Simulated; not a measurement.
# MgAu4: one candidate of a structure search, part 3 of 3

Aim: relax a trial structure of MgAu4 and see where it ends.

DFT PBE, scalar-relativistic, plane waves, PAW. The steps go on from the part before.

## Step 4: Final relaxation

The end of the coarse run is made exact in the group found at a tolerance of 0.06 Å and reduced to its primitive cell.

Contents of input.yaml:

```yaml
crystal:
  lattice:
    - [4.8719447113, 0.0, 0.0]
    - [0.0, 4.8719447113, 0.0]
    - [0.0, 0.0, 4.8719447113]
  atoms:
    - { symbol: Mg, position: [0.0, 0.0, 0.0] }
    - { symbol: Au, position: [0.5, 0.0, 0.0] }
    - { symbol: Au, position: [0.0, 0.5, 0.0] }
    - { symbol: Au, position: [0.0, 0.0, 0.5] }
    - { symbol: Au, position: [0.5, 0.5, 0.5] }
basis:
  ecutwfc: 420
kpoints:
  mp_grid: { grid: [8, 8, 8] }
hamiltonian:
  xc: pbe
scf:
  occupations: { method: gaussian, width: 0.1 }
output:
  forces: true
  stress: true
  eigenvalues: true
relax:
  adjacent_minimum: "off"
  f_tol: 0.01
  max_steps: 80
  cell: { stress_tol: 0.05 }
```

Run with:

```
$ dft run input.yaml --threads 1 --pin off --max-ram 2048MiB --backend cpu --events-out ev --progress --plain --runs-dir out
```

The program printed:

```text
Warning: RAYON_NUM_THREADS=1 ignored (pool sized by the plan → 1); use --threads N
Engine: dft, x86_64-unknown-linux-gnu
Pseudopotentials: kind: paw
Pseudopotential: Mg, paw, valence charge 10, recommended cutoff 420 eV (normal), Mg.paw
Pseudopotential: Au, paw, valence charge 19, recommended cutoff 420 eV (normal), Au.paw
Functional definition: PBE
  parameter kappa = 0.804
  parameter beta = 0.06672455060314922
  exchange = pbe_x(kappa = kappa, mu = beta*pi^2/3)
  correlation = pbe_c(beta = beta)
Crystal: 5 atoms, lattice volume = 115.640 Å³
Basis set: ecut = 420 eV, 2301 PW (Γ), exchange–correlation on 72×72×72 points (8 copies of the dense FFT grid, shifted against one another)
Bands: 52, of which v1, the nominal top of the filled ones, is band 43 counted from 1 (42 counted from 0)
Symmetry: 48 space group operations
Space group: Pm-3m (ITA 221), of the structure as read, at distance tolerance 4.9e-5 Å
k-points: 35 of 512
Non-local potential: Mg, projectors of the file, l = 0: 3, l = 1: 2, l = 2: 1
Non-local potential: Au, projectors of the file, l = 0: 3, l = 1: 2, l = 2: 2, l = 3: 1
PAW form: soft (Blöchl's): semilocal exchange-correlation on the pseudo side does not see the compensation charge
PAW one-centre angular grid: Mg, 110 points (default); XC on 64 Gauss nodes
PAW one-centre angular grid: Au, 590 points (default); XC on 64 Gauss nodes
Initial density: superposition of atomic densities (neutral atoms: chi_scale 0, normalization atom), corrected by the library's trained network
Initial wavefunctions: pseudopotential atomic-orbital guess
Functional: x = pbe(κ = 0.804, μ = 0.2195149727645171), c = pbe(β = 0.06672455060314922)
SCF iter   1: F=—  HF=-54518.053657 eV  |F-HF|=—  |Δ(HF+E_count)|=         —  Δρ=3.21e-3  dr2=3.68e-2  ethr=1.77e-3  ⟨swp⟩=6.7  Hψ=6917  notcnv=0  defer=27
preconditioner: auto → Kerker (q_TF=auto, 2.597 Å⁻¹)  [metal: Δε(μ)=0.064 eV  Ē_g=8.141 eV  σ=0.100 eV  W_gap=0.35  n_scr=32 (ndim 8)  ℏωp=23.4 eV  f_vac=0.008  D(μ)=2.79/eV (n_scr^D=18)]
SCF iter   2: F=—  HF=-54518.050291 eV  |F-HF|=—  |Δ(HF+E_count)|=   3.37e-3  Δρ=1.83e-3  dr2=1.51e-2  ethr=4.27e-5  ⟨swp⟩=1.9  Hψ=2226  notcnv=0  defer=35
SCF iter   3: F=—  HF=-54518.046739 eV  |F-HF|=—  |Δ(HF+E_count)|=   3.55e-3  Δρ=7.43e-4  dr2=2.62e-3  ethr=1.75e-5  ⟨swp⟩=1.8  Hψ=1929  notcnv=0  defer=35
SCF iter   4: F=—  HF=-54518.045876 eV  |F-HF|=—  |Δ(HF+E_count)|=   8.63e-4  Δρ=2.26e-4  dr2=9.31e-5  ethr=3.04e-6  ⟨swp⟩=2.0  Hψ=2453  notcnv=0  defer=35
SCF iter   5: F=—  HF=-54518.045964 eV  |F-HF|=—  |Δ(HF+E_count)|=   8.78e-5  Δρ=7.43e-5  dr2=7.85e-6  ethr=1.08e-7  ⟨swp⟩=2.0  Hψ=2731  notcnv=0  defer=35
SCF iter   6: F=—  HF=-54518.045965 eV  |F-HF|=—  |Δ(HF+E_count)|=   1.32e-6  Δρ=3.09e-5  dr2=1.47e-6  ethr=9.13e-9  ⟨swp⟩=2.0  Hψ=2521  notcnv=0  defer=35
SCF iter   7: F=—  HF=-54518.045966 eV  |F-HF|=—  |Δ(HF+E_count)|=   2.74e-7  Δρ=1.30e-5  dr2=2.68e-7  ethr=1.71e-9  ⟨swp⟩=2.0  Hψ=2731  notcnv=0  defer=35
SCF iter   8: F=-54518.045966 eV  HF=-54518.045966 eV  |F-HF|=4.66e-9  |Δ(HF+E_count)|=   7.62e-8  Δρ=3.95e-6  dr2=2.03e-8  ethr=1.16e-10  ⟨swp⟩=9.8  Hψ=7677  notcnv=0
SCF 1 converged in 8 iterations: F = -54518.045966 eV  dr2 = 2.03e-8
relax step   1: F+E_penalty+E_count = -54518.04596559 eV  Δ(F+E_penalty+E_count) = +0.000e0 eV  max|allowed force component| = 3.746e-29 eV/Å  Δτ_max = 0.0000 Å  P = -0.106 GPa  Ω = 115.640 Å³  (8 SCF iters, dr2 threshold 1.00e-7 eV, accepted)
Crystal: 5 atoms, lattice volume = 115.460 Å³
Initial density: handed on by an earlier stage of this run
Initial wavefunctions: those handed on with the density
iter 1 solved again at ethr=2.47e-8 eV; its pass at ethr=3.10e-3 eV (dr2=2.12e-5 eV) is discarded
SCF iter   1: F=—  HF=-54518.046015 eV  |F-HF|=—  |Δ(HF+E_count)|=         —  Δρ=1.34e-4  dr2=4.01e-5  ethr=2.47e-8  ⟨swp⟩=2.0  Hψ=7128  notcnv=0
preconditioner: auto → Kerker (q_TF=auto, 2.598 Å⁻¹)  [metal: Δε(μ)=0.053 eV  Ē_g=8.125 eV  σ=0.100 eV  W_gap=0.29  n_scr=32 (ndim 8)  ℏωp=23.4 eV  f_vac=0.008  D(μ)=2.90/eV (n_scr^D=18)]
SCF iter   2: F=—  HF=-54518.046092 eV  |F-HF|=—  |Δ(HF+E_count)|=   7.71e-5  Δρ=6.72e-5  dr2=1.12e-5  ethr=2.47e-8  ⟨swp⟩=2.1  Hψ=2644  notcnv=0
SCF iter   3: F=—  HF=-54518.046089 eV  |F-HF|=—  |Δ(HF+E_count)|=   3.08e-6  Δρ=2.40e-5  dr2=1.76e-6  ethr=1.30e-8  ⟨swp⟩=2.0  Hψ=2154  notcnv=0
SCF iter   4: F=—  HF=-54518.046089 eV  |F-HF|=—  |Δ(HF+E_count)|=   5.28e-7  Δρ=6.45e-6  dr2=1.00e-7  ethr=2.04e-9  ⟨swp⟩=2.0  Hψ=2527  notcnv=0
SCF iter   5: F=-54518.046089 eV  HF=-54518.046089 eV  |F-HF|=3.84e-9  |Δ(HF+E_count)|=   3.26e-8  Δρ=2.43e-6  dr2=7.81e-9  ethr=3.30e-11  ⟨swp⟩=4.3  Hψ=5895  notcnv=0
SCF 2 converged in 5 iterations: F = -54518.046089 eV  dr2 = 7.81e-9
relax step   2: F+E_penalty+E_count = -54518.04608865 eV  Δ(F+E_penalty+E_count) = -1.231e-4 eV  max|allowed force component| = 8.388e-30 eV/Å  Δτ_max = 0.0000 Å  P = -0.038 GPa  Ω = 115.460 Å³  energy of the carried Pulay correction = +4.196e-5 eV  (5 SCF iters, dr2 threshold 2.83e-8 eV, accepted)
Initial wavefunctions: pseudopotential atomic-orbital guess (no wavefunctions were taken with the density)
iter 1 solved again at ethr=3.64e-7 eV; its pass at ethr=3.10e-3 eV (dr2=3.13e-4 eV) is discarded
SCF iter   1: F=—  HF=-54518.045973 eV  |F-HF|=—  |Δ(HF+E_count)|=         —  Δρ=4.88e-6  dr2=1.65e-8  ethr=3.64e-7  ⟨swp⟩=3.0  Hψ=11120  notcnv=0
eigensolver tolerance schedule: the retry pair's looser diagonalisation over-reported the residual by 18927.39 of it (diagonalisation noise at an unbounded share of the residual, at the tolerance the schedule requests for it); recorded, not acted on — ethr = c·dr2/N_el stays at c = 1.0e-1
preconditioner: auto → Kerker (q_TF=auto, 2.598 Å⁻¹)  [metal: Δε(μ)=0.053 eV  Ē_g=8.127 eV  σ=0.100 eV  W_gap=0.29  n_scr=32 (ndim 8)  ℏωp=23.4 eV  f_vac=0.008  D(μ)=2.90/eV (n_scr^D=18)]
SCF iter   2: F=—  HF=-54518.046043 eV  |F-HF|=—  |Δ(HF+E_count)|=   7.04e-5  Δρ=2.47e-6  dr2=3.01e-9  ethr=1.92e-11  ⟨swp⟩=3.1  Hψ=4102  notcnv=0
SCF iter   3: F=—  HF=-54518.046043 eV  |F-HF|=—  |Δ(HF+E_count)|=   1.46e-9  Δρ=9.57e-7  dr2=1.06e-9  ethr=3.50e-12  ⟨swp⟩=1.8  Hψ=1849  notcnv=0
SCF iter   4: F=—  HF=-54518.046043 eV  |F-HF|=—  |Δ(HF+E_count)|=  7.28e-11  Δρ=3.12e-7  dr2=2.27e-10  ethr=1.23e-12  ⟨swp⟩=2.0  Hψ=2223  notcnv=0
SCF iter   5: F=-54518.046043 eV  HF=-54518.046043 eV  |F-HF|=7.28e-12  |Δ(HF+E_count)|=  2.18e-11  Δρ=1.44e-7  dr2=3.02e-11  ethr=1.00e-12  ⟨swp⟩=4.0  Hψ=6560  notcnv=0
SCF 3 converged in 5 iterations: F = -54518.046043 eV  dr2 = 3.02e-11
relax step   3: F+E_penalty+E_count = -54518.04604304 eV  Δ(F+E_penalty+E_count) = +4.561e-5 eV  max|allowed force component| = 6.916e-30 eV/Å  Δτ_max = 0.0000 Å  P = -0.038 GPa  Ω = 115.460 Å³  stress off target by 3.78e-2 GPa  SCF on the basis re-selected at this cell (its energy is not comparable with the rows above)  (5 SCF iters)
basis re-selected at this cell: Δ(F+E_penalty+E_count) = +4.561e-5 eV, ΔP = +0.000 GPa vs the last step (what re-selecting the basis moved, of the pressure what is left beyond the Pulay correction that the steps carried, after the strain that the cell walked since its last selection, with what the two solves' SCF thresholds leave and, on support functions, any second-order correction that the steps lacked; it is no measure of the basis error at this ecutwfc). This SCF's stress stands 3.78e-2 GPa from its target on what of the cell is left free (relax.cell.stress_tol is 5.00e-2 GPa) and its largest allowed force component is 6.92e-30 eV/Å (relax.f_tol is 1.00e-2 eV/Å): within both
SCF converged after 5 iterations
Free energy (F): -54518.046043 eV
Harris-Foulkes:  -54518.046043 eV  (|F-HF|=7.28e-12)
Internal energy: -54518.031558 eV  (E = F + TS)
E sigma→0 (E₀):  -54518.038801 eV
Entropy (-TS):   -0.014485 eV (-2.897 meV/atom)
Fermi energy:    11.608339 eV
--- Per-component energies (eV) ---
  E_band       = -1739.100996
  E_kinetic    = 2496.175506
  E_local      = -11040.560907  (includes V_loc(G=0)·N_el)
  E_nonlocal   = 394.706685
  E_hartree    = 4510.107563
  E_xc         = -936.357660
  E_vxc        = -1131.347333  (∫ρ·V_xc dr)
  E_paw        = -39121.320385  (= ΣΔE_a)
  E_vpaw       = -1478.295795  (= ΣTr[D̂ρ^β])
  E_aug_tail   = 0.005839  (compensation charges beyond the density's cutoff)
  E_ewald      = -10820.788200
  E_smearing   = -0.014485  (= −TS)
  E_closure    = 0.000000  (closes the sum)
  Σ components = -54518.046043   (vs F -54518.046043, Δ=0.00e0)
--- Forces (eV/Å), atoms counted from 1 ---
  atom   1  Mg     0.00000000     0.00000000    -0.00000000
  atom   2  Au     0.00000000     0.00000000     0.00000000
  atom   3  Au     0.00000000     0.00000000     0.00000000
  atom   4  Au     0.00000000     0.00000000     0.00000000
  atom   5  Au     0.00000000    -0.00000000     0.00000000
  max |Σ_I F_I| component: 8.55e-30 eV/Å
--- Stress (GPa, compression-positive) ---
       -0.037814       0.000000       0.000000
       -0.000000      -0.037814       0.000000
        0.000000       0.000000      -0.037814
  P = ⅓ Tr σ = -0.0378 GPa (-0.378 kbar)
--- Band table (eV; the first three rows and the last of 35) ---
  k-point 0: bands = ["-93.2959", "-93.2952", "-93.2952", "-92.3706", "-63.4921", "-44.9861", "-44.9861", "-44.9861", "-44.6443", "-44.6443", "-44.6443", "-44.6427", "-44.6427", "-44.6427", "-43.8436", "-43.8436", "-43.8436", "-30.2519", "-30.2519", "-30.2519", "4.1481", "6.5521", "6.9577", "6.9577", "6.9577", "7.4532", "7.4532", "7.9200", "7.9200", "8.1998", "8.1998", "8.1998", "8.9595", "8.9595", "8.9595", "9.1978", "9.4147", "9.4147", "9.7242", "9.7242", "9.7242", "12.1163", "12.1163", "12.1163", "12.8733", "12.8733", "13.6155", "17.9538", "17.9538", "17.9538", "19.1840", "19.1840"]
  k-point 1: bands = ["-93.2958", "-93.2953", "-93.2952", "-92.3706", "-63.4921", "-44.9861", "-44.9861", "-44.9858", "-44.6444", "-44.6443", "-44.6443", "-44.6428", "-44.6428", "-44.6427", "-43.8437", "-43.8436", "-43.8436", "-30.2530", "-30.2519", "-30.2519", "4.2490", "6.6168", "6.9772", "7.0050", "7.0050", "7.4824", "7.5130", "7.8494", "7.9251", "8.1748", "8.2316", "8.2316", "8.8243", "8.8243", "8.9596", "9.1599", "9.3600", "9.4064", "9.6229", "9.6229", "9.7239", "10.9902", "12.3846", "12.3846", "12.8192", "13.3395", "14.4332", "17.8343", "17.8671", "17.8671", "18.9339", "19.1183"]
  k-point 2: bands = ["-93.2958", "-93.2953", "-93.2952", "-92.3706", "-63.4922", "-44.9861", "-44.9861", "-44.9851", "-44.6444", "-44.6441", "-44.6441", "-44.6430", "-44.6430", "-44.6427", "-43.8437", "-43.8437", "-43.8437", "-30.2556", "-30.2520", "-30.2520", "4.5332", "6.7911", "7.0280", "7.1460", "7.1460", "7.5392", "7.6477", "7.6769", "7.9378", "8.1109", "8.3108", "8.3108", "8.5000", "8.5000", "8.9598", "9.0466", "9.1571", "9.3876", "9.4109", "9.4109", "9.7233", "9.8744", "12.6875", "13.0357", "13.0357", "13.2910", "15.9949", "17.3332", "17.3332", "17.8187", "18.4816", "19.3810"]
  k-point 34: bands = ["-93.2954", "-93.2954", "-93.2954", "-92.3706", "-63.4926", "-44.9966", "-44.9777", "-44.9777", "-44.6500", "-44.6500", "-44.6500", "-44.6373", "-44.6373", "-44.6373", "-43.8437", "-43.8437", "-43.8437", "-30.2595", "-30.2595", "-30.2595", "6.2132", "6.2132", "6.2132", "7.1697", "7.7296", "7.7296", "7.7296", "7.9238", "7.9238", "7.9238", "8.4634", "8.4634", "9.0281", "9.0281", "9.0281", "9.2362", "9.2362", "9.2362", "9.3403", "9.5796", "9.5796", "11.5534", "11.5534", "11.5534", "11.9041", "11.9041", "11.9041", "12.3518", "21.0074", "21.0074", "22.1535", "22.1535"]
--- Relaxed structure (2 steps of the walk, 2 accepted, 1 SCFs on fresh bases) ---
  F+E_penalty+E_count = -54518.04604304 eV   max|allowed force component| = 6.916e-30 eV/Å   (the final SCF, on the basis selected at the relaxed cell)
  cell:  # Å, volume = 115.4600 Å³
    - [4.869419781308779, 0.0, 1.6049416203226965e-35]
    - [0.0, 4.869419781308779, 0.0]
    - [3.209883240645393e-35, 0.0, 4.869419781308779]
  atoms:
    - { symbol: Mg, position: [-3.2942525324644822e-37, -2.1875895723396954e-38, 4.117815665580603e-38] }
    - { symbol: Au, position: [0.5, -6.691450456568479e-38, 6.691450456568484e-38] }
    - { symbol: Au, position: [-1.235344699674181e-37, 0.5, 9.265085247556357e-38] }
    - { symbol: Au, position: [-1.2353446996741857e-37, -4.761224363327572e-38, 0.5] }
    - { symbol: Au, position: [0.5, 0.5, 0.5] }
```

It took 16 s on 1 thread of Intel Xeon 6975P-C (Granite Rapids), shared host; peak memory 0.53 GiB.

The steps of the relaxation:

```
step  energy from step 1 (eV/cell)  largest force component (eV/Å)  pressure (GPa)  volume (Å³)
   1                        0.0000                          0.0000           -0.11       115.64
   2                       -0.0001                          0.0000           -0.04       115.46
   3                       -0.0001                          0.0000           -0.04       115.46
```

Step 1 is the start. Step 3 repeats the geometry before it on a plane-wave basis chosen anew for that cell, so its energy need not be comparable with the rows above.

|  | before | after | change |
| --- | --- | --- | --- |
| a (Å) | 4.872 | 4.869 | -0.1 % |
| b (Å) | 4.872 | 4.869 | -0.1 % |
| c (Å) | 4.872 | 4.869 | -0.1 % |
| volume (Å³/atom) | 23.13 | 23.09 | -0.2 % |
| shortest distance (Å) | 2.436 | 2.435 | -0.1 % |
| space group (0.01 Å) | Pm-3m | Pm-3m | same |

Forces and stress were held to the start's 48 operations: a distortion of lower symmetry was not tested.

## Step 5: Changed: xc rpbe

Contents of input.yaml:

```yaml
crystal:
  lattice:
    - [4.8694197813, 0.0, 0.0]
    - [0.0, 4.8694197813, 0.0]
    - [0.0, 0.0, 4.8694197813]
  atoms:
    - { symbol: Mg, position: [0.0, 0.0, 0.0] }
    - { symbol: Au, position: [0.5, 0.0, 0.0] }
    - { symbol: Au, position: [0.0, 0.5, 0.0] }
    - { symbol: Au, position: [0.0, 0.0, 0.5] }
    - { symbol: Au, position: [0.5, 0.5, 0.5] }
basis:
  ecutwfc: 420
kpoints:
  mp_grid: { grid: [8, 8, 8] }
hamiltonian:
  xc: rpbe
scf:
  occupations: { method: gaussian, width: 0.1 }
output:
  forces: true
  eigenvalues: true
  stress: true
```

Run with:

```
$ dft run input.yaml --threads 1 --pin off --max-ram 2048MiB --backend cpu --events-out ev --progress --plain --runs-dir out
```

The program printed, cut to the lines that bear on the results:

```text
Warning: RAYON_NUM_THREADS=1 ignored (pool sized by the plan → 1); use --threads N
[...]
Pseudopotentials: kind: paw
Pseudopotential: Mg, paw, valence charge 10, recommended cutoff 420 eV (normal), Mg.paw
Pseudopotential: Au, paw, valence charge 19, recommended cutoff 420 eV (normal), Au.paw
Functional definition: RPBE
[...]
Crystal: 5 atoms, lattice volume = 115.460 Å³
[...]
  atom   2  Au     0.00000000    -0.00000000     0.00000000
  atom   3  Au     0.00000000    -0.00000000     0.00000000
  atom   4  Au     0.00000000     0.00000000    -0.00000000
  atom   5  Au    -0.00000000     0.00000000     0.00000000
[...]
--- Stress (GPa, compression-positive) ---
        2.638391       0.000000       0.000000
        0.000000       2.638391       0.000000
        0.000000       0.000000       2.638391
  P = ⅓ Tr σ = 2.6384 GPa (26.384 kbar)
--- Band table (eV; the first three rows and the last of 35) ---
[...]
```

It took 4.8 s on 1 thread of Intel Xeon 6975P-C (Granite Rapids), shared host; peak memory 0.52 GiB.

| run | ending | energy change | pressure (GPa) | gap (eV) | force (eV/Å) | cycles | time |
| --- | --- | --- | --- | --- | --- | --- | --- |
| step 4 | converged | - | 0.0 | 0.00 | 0.00 | - | 16 s |
| variant | converged | not comparable | 2.6 | 0.00 | 0.00 | 8 | 4.8 s |

A change of functional puts the total energy on another scale; the pressure goes from 0.0 to 2.6 GPa. At this fixed cell a higher pressure means that this functional prefers a larger volume than the reference.

## Step 6: Outcome

The summary covers parts 1 to 3. Changes of volume or cell count from the first structure of part 1.

```
                              quantity                                                                      value
symmetry at the end (tolerance 0.05 Å)                                                space group Pm-3m (No. 221)
                     conventional cell  a = 4.869 Å, b = 4.869 Å, c = 4.869 Å, α = 90.00°, β = 90.00°, γ = 90.00°
                                volume                                                              23.09 Å³/atom
              energy over the elements                                                              +0.61 eV/atom
                       gap on the mesh                                                               none (metal)
```

**Reading.** The space group Pm-3m (No. 221) is kept, and the volume per atom shrinks by 37.9 % from the first guess. With a positive formation energy it can't be a ground state. No finished test with a distortion of lower symmetry is shown, so the end may be a saddle point. The runs treat Au without spin-orbit coupling.
